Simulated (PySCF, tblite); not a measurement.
# C₅H₁₂OSeSi: geometry, infrared bands and NMR shifts

Aim: predict the infrared bands and NMR shifts of C₅H₁₂OSeSi (`CO[C@@H]1[C@H](C)[Si@@H]1[Se]C`).

Computed with tblite 0.8.0 and PySCF 2.14.0, with density-fitted response routines of our own, on a single molecule in the gas phase. Atoms count from 0, in the outputs and in this text.

## 1. The starting structure

20 atoms, charge 0, multiplicity 1; geometry from: force field or distance geometry start.

Bonds of the start (Å): C0–O1 1.41, O1–C2 1.39, C2–C3 1.49, C3–C4 1.49, C3–Si5 1.86, Si5–Se6 2.26, Se6–C7 1.96, Si5–C2 1.85, C0–H8 1.12, C0–H9 1.14, C0–H10 1.11, C2–H11 1.13, C3–H12 1.13, C4–H13 1.11, C4–H14 1.12, C4–H15 1.13, Si5–H16 1.46, C7–H17 1.11, C7–H18 1.09, C7–H19 1.11.

## 2. Relaxing the molecule with GFN2-xTB

What the job is given:

```
{"job": {"kind": "relax", "xc": "GFN2-xTB", "basis": "xTB"}, "charge": 0, "multiplicity": 1}
C     -2.359800    -1.931100    -0.711700
O     -1.523300    -0.815700    -0.931300
C     -1.199800    -0.274300     0.308200
C     -0.933700     1.184900     0.464100
C     -0.775300     2.093400    -0.703700
Si     0.562400     0.103300     0.724200
Se     2.016900    -0.226100    -0.972900
C      3.830800    -0.311400    -0.223100
H     -1.855200    -2.696200    -0.074400
H     -3.266000    -1.611000    -0.093900
H     -2.737700    -2.359600    -1.665300
H     -1.705300    -0.834400     1.154600
H     -1.444300     1.637700     1.364400
H     -1.345500     1.784100    -1.599400
H     -1.007200     3.129900    -0.353500
H      0.312600     2.125100    -0.992500
H      1.019500     0.086900     2.114200
H      3.715600    -0.252600     0.880800
H      4.465700     0.486000    -0.609700
H      4.224500    -1.308400    -0.491900
```

The run is started by

```bash
OMP_NUM_THREADS=1 python probes_run.py task.json out
```

This one command runs all jobs of the session in turn.

Output:

```text
step      E/eV     max force
  0    -699.74295    2.245
  1    -699.98372    0.727
  2    -700.05780    0.721
  3    -700.13286    0.662
  4    -700.18836    0.634
  5    -700.23650    0.455
  6    -700.26393    0.394
  7    -700.28979    0.425
  8    -700.31504    0.514
  9    -700.34097    0.419
 10    -700.36156    0.370
 11    -700.37537    0.348
 12    -700.38715    0.295
 13    -700.40064    0.296
 14    -700.41216    0.220
 15    -700.42135    0.243
 16    -700.42998    0.247
 17    -700.43886    0.303
 18    -700.44694    0.244
 19    -700.45322    0.158
 20    -700.45828    0.150
 21    -700.46381    0.221
 22    -700.47084    0.236
 23    -700.47857    0.183
 24    -700.48558    0.175
 25    -700.49146    0.162
 26    -700.49646    0.160
 27    -700.50030    0.131
 28    -700.50315    0.117
 29    -700.50547    0.100
 30    -700.50722    0.097
 31    -700.50842    0.074
 32    -700.50943    0.080
 33    -700.51049    0.084
 34    -700.51160    0.114
 35    -700.51280    0.117
 36    -700.51412    0.083
 37    -700.51560    0.110
 38    -700.51733    0.108
 39    -700.51942    0.120
 40    -700.52211    0.127
 41    -700.52576    0.141
 42    -700.53051    0.172
 43    -700.53598    0.200
 44    -700.54111    0.204
 45    -700.54536    0.173
 46    -700.54714    0.302
 47    -700.55269    0.165
 48    -700.55673    0.132
 49    -700.56454    0.195
 50    -700.56758    0.158
 51    -700.57351    0.166
 52    -700.57846    0.216
 53    -700.58276    0.215
 54    -700.58840    0.219
 55    -700.59314    0.158
 56    -700.59830    0.131
 57    -700.60146    0.126
 58    -700.60555    0.137
 59    -700.61006    0.149
 60    -700.61286    0.124
 61    -700.61505    0.137
 62    -700.61740    0.127
 63    -700.61978    0.161
 64    -700.62256    0.113
 65    -700.62499    0.114
 66    -700.62785    0.155
 67    -700.63017    0.137
 68    -700.63450    0.122
 69    -700.63827    0.184
 70    -700.64126    0.156
 71    -700.64232    0.200
 72    -700.64517    0.094
 73    -700.64689    0.066
 74    -700.64813    0.048
 75    -700.64862    0.050
 76    -700.64909    0.065
 77    -700.64971    0.056
 78    -700.65052    0.065
 79    -700.65153    0.090
 80    -700.65288    0.091
 81    -700.65441    0.103
 82    -700.65599    0.097
 83    -700.65752    0.105
 84    -700.65894    0.086
 85    -700.66013    0.078
 86    -700.66106    0.079
 87    -700.66167    0.058
 88    -700.66227    0.074
 89    -700.66280    0.061
 90    -700.66353    0.042
 91    -700.66392    0.037
 92    -700.66432    0.040
 93    -700.66461    0.041
 94    -700.66504    0.051
 95    -700.66577    0.061
 96    -700.66692    0.072
 97    -700.66823    0.082
 98    -700.66933    0.077
 99    -700.67023    0.064
100    -700.67110    0.066
101    -700.67205    0.083
102    -700.67306    0.060
103    -700.67401    0.082
104    -700.67506    0.074
105    -700.67632    0.087
106    -700.67818    0.086
107    -700.68001    0.085
108    -700.68098    0.140
109    -700.68158    0.142
110    -700.68341    0.089
111    -700.68451    0.078
112    -700.68744    0.082
113    -700.68812    0.083
114    -700.68895    0.067
115    -700.68953    0.052
116    -700.69002    0.047
117    -700.69038    0.040
118    -700.69056    0.025
119    -700.69070    0.024
120    -700.69086    0.026
121    -700.69098    0.024
122    -700.69105    0.020
123    -700.69109    0.020
124    -700.69113    0.017
125    -700.69120    0.017
126    -700.69129    0.021
127    -700.69138    0.023
128    -700.69150    0.022
129    -700.69164    0.024
130    -700.69180    0.027
131    -700.69193    0.020
132    -700.69203    0.036
133    -700.69212    0.022
134    -700.69223    0.025
135    -700.69233    0.024
136    -700.69242    0.020
137    -700.69253    0.021
138    -700.69265    0.024
139    -700.69275    0.024
140    -700.69284    0.025
141    -700.69294    0.023
142    -700.69306    0.026
143    -700.69319    0.027
144    -700.69332    0.028
145    -700.69346    0.030
146    -700.69363    0.030
147    -700.69385    0.028
148    -700.69410    0.031
149    -700.69428    0.028
150    -700.69440    0.023
151    -700.69449    0.021
152    -700.69459    0.022
153    -700.69470    0.023
154    -700.69480    0.025
155    -700.69488    0.026
156    -700.69496    0.021
157    -700.69505    0.025
158    -700.69517    0.027
159    -700.69536    0.038
160    -700.69569    0.058
161    -700.69617    0.068
162    -700.69666    0.054
163    -700.69704    0.049
164    -700.69731    0.042
165    -700.69753    0.032
166    -700.69775    0.034
167    -700.69794    0.031
168    -700.69804    0.022
169    -700.69810    0.030
170    -700.69819    0.024
171    -700.69835    0.021
172    -700.69847    0.030
173    -700.69866    0.030
174    -700.69884    0.032
175    -700.69904    0.038
176    -700.69925    0.036
177    -700.69947    0.039
178    -700.69967    0.033
179    -700.69985    0.023
180    -700.69996    0.023
181    -700.70003    0.023
182    -700.70010    0.016
183    -700.70016    0.017
184    -700.70024    0.019
185    -700.70031    0.022
186    -700.70039    0.023
187    -700.70048    0.021
188    -700.70058    0.027
189    -700.70069    0.026
190    -700.70079    0.023
191    -700.70090    0.030
192    -700.70102    0.026
193    -700.70118    0.030
194    -700.70141    0.035
195    -700.70162    0.038
196    -700.70183    0.046
197    -700.70201    0.045
198    -700.70225    0.030
199    -700.70245    0.031
200    -700.70254    0.024
201    -700.70262    0.018
202    -700.70270    0.016
203    -700.70275    0.015
204    -700.70281    0.015
205    -700.70284    0.014
206    -700.70288    0.016
207    -700.70291    0.018
208    -700.70296    0.015
209    -700.70301    0.019
210    -700.70308    0.017
211    -700.70314    0.021
212    -700.70323    0.022
213    -700.70335    0.021
214    -700.70347    0.022
215    -700.70356    0.015
216    -700.70361    0.013
217    -700.70365    0.012
218    -700.70367    0.013
219    -700.70370    0.010
220    -700.70371    0.008
```

Along the way: (not every step is listed)

| step | energy from step 0 (eV) | largest force (eV/Å) |
| --- | --- | --- |
| 0 | 0.0000 | 2.2454 |
| 1 | -0.2408 | 0.7275 |
| 2 | -0.3149 | 0.7215 |
| 3 | -0.3899 | 0.6623 |
| 4 | -0.4454 | 0.6343 |
| 5 | -0.4936 | 0.4555 |
| 6 | -0.5210 | 0.3942 |
| 7 | -0.5468 | 0.4252 |
| 8 | -0.5721 | 0.5135 |
| 28 | -0.7602 | 0.1172 |
| 48 | -0.8138 | 0.1322 |
| 68 | -0.8916 | 0.1222 |
| 88 | -0.9193 | 0.0739 |
| 108 | -0.9380 | 0.1396 |
| 128 | -0.9486 | 0.0218 |
| 148 | -0.9512 | 0.0311 |
| 168 | -0.9551 | 0.0223 |
| 188 | -0.9576 | 0.0272 |
| 208 | -0.9600 | 0.0152 |
| 215 | -0.9606 | 0.0154 |
| 216 | -0.9607 | 0.0132 |
| 217 | -0.9607 | 0.0121 |
| 218 | -0.9607 | 0.0130 |
| 219 | -0.9608 | 0.0105 |
| 220 | -0.9608 | 0.0081 |

Distances of close pairs at the start and the end, largest changes first:

```
  bond  before (Å)  after (Å)  change (Å)
C2–Si5       1.850      1.900      +0.051
 C0–H9       1.143      1.097      -0.045
C3–H12       1.130      1.085      -0.045
C2–H11       1.134      1.091      -0.043
C4–H15       1.126      1.088      -0.038
 C2–C3       1.491      1.528      +0.037
C3–Si5       1.864      1.898      +0.034
C4–H14       1.118      1.089      -0.029
```

The end geometry stands in the next job.

## 3. Vibrational analysis with GFN2-xTB

What the job is given:

```
{"job": {"kind": "ir", "xc": "GFN2-xTB", "basis": "xTB"}, "charge": 0, "multiplicity": 1}
C     -2.060512    -1.897220    -0.778777
O     -1.835949    -0.514779    -0.721064
C     -1.408819    -0.085477     0.531628
C     -0.623622     1.225790     0.547239
C     -0.451959     1.937420    -0.771120
Si     0.418702    -0.291646     1.010480
Se     1.724158    -1.214505    -0.578833
C      3.322047    -0.119515    -0.280080
H     -1.134612    -2.450664    -0.558979
H     -2.831722    -2.207371    -0.062390
H     -2.389399    -2.122580    -1.791234
H     -2.175129    -0.190325     1.301269
H     -0.924554     1.891148     1.349159
H     -1.401056     2.363822    -1.093244
H      0.279237     2.739705    -0.684539
H     -0.126233     1.238141    -1.537900
H      0.782683    -0.494951     2.405799
H      3.656850    -0.250895     0.745040
H      3.087789     0.922532    -0.477083
H      4.086952    -0.467952    -0.968104
```

Output:

```text
mode    cm-1     km/mol
  1      29.9      2.60
  2      53.5      0.37
  3      77.1      3.71
  4     103.6      3.81
  5     133.5      1.40
  6     141.1      0.01
  7     160.9      0.45
  8     186.5      0.32
  9     204.5      0.79
 10     248.4      8.47
 11     308.8      5.18
 12     363.9     18.29
 13     393.2     34.18
 14     447.1     20.14
 15     529.5     11.63
 16     557.1     20.91
 17     567.8    192.71
 18     645.9     31.78
 19     730.2     59.52
 20     876.0     69.78
 21     884.5      8.40
 22     885.6     17.58
 23     956.5     78.32
 24     970.9     13.10
 25    1007.0     39.98
 26    1069.7     55.59
 27    1100.6     16.48
 28    1128.9      9.26
 29    1135.9     12.80
 30    1172.5     20.38
 31    1200.6     29.71
 32    1278.9     15.56
 33    1287.0     15.16
 34    1316.8     11.21
 35    1404.8      0.45
 36    1408.7      2.58
 37    1436.3      5.35
 38    1440.9      6.90
 39    1461.4      3.31
 40    1481.5      1.24
 41    1484.2      2.24
 42    1495.7      6.30
 43    2292.7    303.18
 44    2854.3     76.11
 45    2903.5     29.99
 46    2909.0     92.76
 47    3007.5     26.94
 48    3011.6     23.42
 49    3014.7      6.46
 50    3018.1     47.50
 51    3025.7     11.93
 52    3028.4     15.03
 53    3034.0     24.30
 54    3035.2     12.34
```

Which atoms move in the most intense modes:

| cm⁻¹ | km/mol | atoms |
| --- | --- | --- |
| 568 | 192.7 | H16 79 % |
| 730 | 59.5 | Si5 44 %, C2 29 %, C3 15 % |
| 876 | 69.8 | C2 28 %, C4 10 % |
| 956 | 78.3 | H12 52 %, H11 18 % |
| 1070 | 55.6 | O1 29 %, C0 23 % |
| 2293 | 303.2 | H16 97 % |
| 2854 | 76.1 | H8 88 % |
| 2909 | 92.8 | H9 70 %, H11 20 % |

## 4. NMR shieldings: PBE0/pcSseg-1

Settings changed since step 3:

```diff
@@ -1,2 +1,2 @@
-{"job": {"kind": "ir", "xc": "GFN2-xTB", "basis": "xTB"}, "charge": 0, "multiplicity": 1}
+{"job": {"kind": "nmr", "xc": "PBE0", "basis": "pcSseg-1"}, "charge": 0, "multiplicity": 1}
 C     -2.060512    -1.897220    -0.778777
```

With the program's defaults for keys left out, this is: GIAO PBE0/pcSseg-1 NMR shielding, non-relativistic, gas phase.

Output:

```text
coarse grid: 74488 points
cycle   1  E = -2962.8760332817  dE = -1.285e-01  |g| = 8.833e-01  |ddm| = 4.113e+00
cycle   2  E = -2962.7639011378  dE =  1.121e-01  |g| = 1.013e+00  |ddm| = 1.650e+00
cycle   3  E = -2962.9509742072  dE = -1.871e-01  |g| = 2.658e-01  |ddm| = 1.361e+00
cycle   4  E = -2962.9650741085  dE = -1.410e-02  |g| = 5.101e-02  |ddm| = 2.837e-01
cycle   5  E = -2962.9654287846  dE = -3.547e-04  |g| = 1.843e-02  |ddm| = 5.240e-02
cycle   6  E = -2962.9655147987  dE = -8.601e-05  |g| = 4.166e-03  |ddm| = 2.162e-02
cycle   7  E = -2962.9655187290  dE = -3.930e-06  |g| = 1.240e-03  |ddm| = 5.153e-03
final grid: 156712 points
cycle   8  E = -2962.9655667624  dE =  1.898e-07  |g| = 1.589e-03  |ddm| = 3.942e-03
cycle   9  E = -2962.9655660638  dE =  6.986e-07  |g| = 2.243e-03  |ddm| = 4.084e-03
cycle  10  E = -2962.9655674247  dE = -1.361e-06  |g| = 2.360e-04  |ddm| = 2.554e-03
cycle  11  E = -2962.9655674386  dE = -1.389e-08  |g| = 1.784e-05  |ddm| = 2.291e-04
cycle  12  E = -2962.9655674387  dE = -4.957e-11  |g| = 8.949e-06  |ddm| = 2.937e-05
converged SCF energy = -2962.9655674387

GIAO shielding tensors (ppm)
atom      isotropic    diamagn.    paramagn.     s11        s22        s33       span
  0 C      121.297     244.838    -123.542     82.958     99.967    180.966     98.009
  1 O      310.785     397.622     -86.837    288.589    302.979    340.786     52.197
  2 C      115.202     254.159    -138.957     66.639     99.748    179.220    112.581
  3 C      164.779     257.532     -92.753    145.741    161.481    187.116     41.374
  4 C      175.944     245.444     -69.501    164.824    176.517    186.491     21.668
  5 Si     444.320     882.788    -438.468    305.437    365.081    662.443    357.006
  6 Se    2106.181    3002.818    -896.637   1862.468   1943.038   2513.037    650.569
  7 C      175.519     247.563     -72.044    160.030    173.168    193.358     33.328
  8 H       28.814      30.735      -1.921     23.536     30.576     32.330      8.794
  9 H       28.270      28.477      -0.207     23.947     25.621     35.241     11.294
 10 H       27.850      28.729      -0.878     23.768     24.789     34.994     11.226
 11 H       27.707      32.900      -5.192     22.785     26.541     33.795     11.011
 12 H       30.305      32.617      -2.313     24.446     27.100     39.368     14.922
 13 H       30.203      29.201       1.002     24.627     27.376     38.606     13.979
 14 H       30.280      29.669       0.612     25.298     27.973     37.570     12.272
 15 H       29.894      31.158      -1.264     25.040     31.074     33.570      8.530
 16 H       27.960      30.721      -2.762     21.297     25.141     37.441     16.144
 17 H       29.639      28.750       0.889     23.060     27.101     38.755     15.695
 18 H       29.606      30.193      -0.586     22.119     28.801     37.899     15.780
 19 H       29.900      28.019       1.880     23.106     26.313     40.280     17.174
```

Wall time 2.3 min (1 thread of Intel Xeon at 2.50GHz, shared host); peak memory 1.1 GiB.

Shifts follow as δ = σ(reference) − σ, with reference shieldings (ppm) from runs at the same level and on the same kind of geometry: 1H TMS 31.72, 13C TMS 186.9, 29Si TMS 349.2, 17O H2O 336.1, 77Se Me2Se 1758. The references are single molecules in the gas phase, so shifts against H2O, NH3, PH3, H3PO4 or CFCl3 are not on the usual liquid scales and can be off by tens of ppm. Atoms listed in one row are averaged.

```
        atoms                                                    environment  σ (ppm)  δ (ppm)
           C2                                     three-membered-ring carbon    115.2     71.7
           C0                                      methyl carbon bonded to O    121.3     65.6
           C3                                     three-membered-ring carbon    164.8     22.1
           C7                                     methyl carbon bonded to Se    175.5     11.4
           C4                                                  methyl carbon    175.9     11.0
          H11                       hydrogen on a three-membered-ring carbon    27.71     4.01
          H16  hydrogen on a silicon bonded to 2 C, Se, in a 3-membered ring    27.96     3.76
  H8, H9, H10                        hydrogen on a methyl carbon bonded to O    28.31     3.41
H17, H18, H19                       hydrogen on a methyl carbon bonded to Se    29.71     2.00
H13, H14, H15                                    hydrogen on a methyl carbon    30.13     1.59
          H12                       hydrogen on a three-membered-ring carbon    30.30     1.41
           O1                                                   ether oxygen    310.8     25.3
          Si5             silicon bonded to 2 C, Se, H, in a 3-membered ring    444.3    -95.2
          Se6                                       selenium bonded to C, Si     2106     -348
```

Charges from the same density, by scheme (e):

| atoms | Mulliken | IAO | Hirshfeld | ESP fit |
| --- | --- | --- | --- | --- |
| C0 | -0.02 | -0.19 | -0.04 | -0.18 |
| O1 | -0.47 | -0.37 | -0.12 | -0.23 |
| C2 | -0.09 | -0.14 | -0.04 | -0.09 |
| C3 | -0.48 | -0.35 | -0.11 | 0.09 |
| C4 | -0.18 | -0.41 | -0.12 | -0.39 |
| Si5 | 0.58 | 0.54 | 0.23 | -0.08 |
| Se6 | -0.35 | -0.06 | -0.02 | -0.07 |
| C7 | -0.34 | -0.53 | -0.13 | -0.54 |

Mayer bond orders: C0–O1 0.93, O1–C2 0.94, C2–C3 0.88, C3–C4 1.04, C3–Si5 0.86, Si5–Se6 1.03, Se6–C7 1.02, Si5–C2 0.90.

Ring of atoms C2, C3, Si5: NICS(0) -23.6, NICS(1) -7.2, NICS(1)zz -13.2 ppm (means of both faces; NICS(1) differs between them: -8.8 and -5.6).

The two faces differ (NICS(1)zz -19.1 and -7.2 ppm).

In rings of three or four atoms NICS is ruled by the nearby σ bonds, so it says little on aromaticity.

## 5. Summary of results

```
                                                              quantity                                   value
                             strongest single infrared mode (GFN2-xTB)                   2293 cm⁻¹, 303 km/mol
                                          zero-point energy (GFN2-xTB)                           98.5 kcal/mol
                                13C shifts against TMS (PBE0/pcSseg-1)        71.7, 65.6, 22.1, 11.4, 11.0 ppm
1H shifts against TMS (PBE0/pcSseg-1, means over atoms taken as alike)  4.01, 3.76, 3.41, 2.00, 1.59, 1.41 ppm
                                17O shifts against H2O (PBE0/pcSseg-1)                                25.3 ppm
                               29Si shifts against TMS (PBE0/pcSseg-1)                               -95.2 ppm
                             77Se shifts against Me2Se (PBE0/pcSseg-1)                                -348 ppm
```

What this shows: Relaxing lowered the energy by 0.961 eV in 220 steps; the close pair that moved most is C2–Si5, from 1.850 to 1.900 Å. No mode is imaginary among the 54: a minimum at this level. The strongest single mode, at 2293 cm⁻¹, moves mainly H16. Unscaled tight-binding wavenumbers are off by several per cent, some by more. Its intensities can rank the bands wrongly. At PBE0/pcSseg-1: The largest span, 651 ppm, is at Se6, where the paramagnetic term is -897 ppm. Spin-orbit coupling is left out, which matters for shieldings and couplings at and beside the heavy atoms.
